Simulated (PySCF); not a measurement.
# BCl2F (dichlorofluoroborane) at M06-2X/6-31G(d) (spherical functions)

What is the vertical ionisation energy of BCl2F (dichlorofluoroborane) at M06-2X/6-31G* (spherical functions)? 

The results are computed with PySCF 2.14.0.

## (1) The system as given

BCl2F has 4 atoms, charge 0, and is taken as a singlet. SMILES: `FB(Cl)Cl`. The shape is that of a PBE0-D4/def2-TZVP optimisation.

Bond lengths: F1–B2 1.310 Å, B2–Cl3 1.739 Å, B2–Cl4 1.739 Å. Angles: F1–B2–Cl3 119.3°, F1–B2–Cl4 119.3°, Cl3–B2–Cl4 121.5°.

## (2) A single-point energy at M06-2X/6-31G(d) (spherical functions)

job.py reads:

```python
# FB(Cl)Cl
from pyscf import gto, dft

mol = gto.M(
    atom='F 0.114370 -1.165320 -0.781190; B 0.007910 -0.080610 -0.054040; Cl -1.549540 0.373780 0.571420; Cl 1.427260 0.872140 0.263810',
    spin=0,
    verbose=3,
    max_memory=1860,
    charge=0,
    basis='6-31g*',
)

mf = dft.RKS(mol, xc='m06-2x')
mf.conv_tol = 1e-10
mf.grids.level = 4
mf.kernel()
if not mf.converged:
    mf = mf.newton().run(mf.mo_coeff, mf.mo_occ)

energy = mf.e_tot
print('Final energy', energy)
```

Command:

```sh
$ OMP_NUM_THREADS=1 python job.py
```

Standard output:

```text
converged SCF energy = -1045.11117257162
Final energy -1045.111172571615
```

Wall time 9.6 s (1 thread of Arm Neoverse V1, shared host); peak memory 0.36 GiB.

## (3) The doublet cation at the same level

run.py reads:

```python
from pyscf import gto, dft

mol = gto.M(
    atom='''
F      0.216128    -2.202136    -1.476235
B      0.014948    -0.152331    -0.102121
Cl    -2.928206     0.706342     1.079827
Cl     2.697131     1.648106     0.498529
''',
    spin=1,
    verbose=3,
    charge=1,
    basis='6-31g*',
    max_memory=1860,
    unit='bohr',
)

myscf = dft.UKS(mol)
myscf.xc = 'm06-2x'
myscf.conv_tol = 1e-10
myscf.grids.level = 4
myscf.kernel()
if not myscf.converged:
    myscf = myscf.newton().run(myscf.mo_coeff, myscf.mo_occ)

etot = myscf.e_tot
print('E = %.10f Eh' % etot)
```

Command:

```sh
$ OMP_NUM_THREADS=1 python run.py
```

Standard output:

```text
converged SCF energy = -1044.66206687469  <S^2> = 0.75627931  2S+1 = 2.0062695
E = -1044.6620668747 Eh
```

Run time: 26 s. Hardware: 1 thread of Arm Neoverse V1, shared host; peak memory 0.36 GiB.

## (4) Results

Level: M06-2X/6-31G* (spherical functions).

| quantity | value |
| --- | --- |
| singlet BCl2F: total energy | -1045.11117 Eh |
| singlet BCl2F: dipole moment | 0.04 D |
| singlet BCl2F: HOMO energy | -10.73 eV |
| singlet BCl2F: LUMO energy | 0.16 eV |
| singlet BCl2F: HOMO–LUMO gap | 10.89 eV |
| doublet cation: total energy | -1044.66207 Eh |
| doublet cation: HOMO energy (highest over α and β) | -17.61 eV |
| doublet cation: LUMO energy (lowest over α and β) | -13.79 eV |
| doublet cation: ⟨S²⟩ | 0.756 |
| vertical ionisation energy (to the doublet cation) | 12.221 eV |

In words: The vertical ionisation energy comes to 12.22 eV (282 kcal/mol). The negative HOMO energy of the first species, 10.73 eV, lies 1.49 eV below that difference. Mulliken charges (singlet BCl2F) run from -0.22 on F1 to +0.42 on B2.
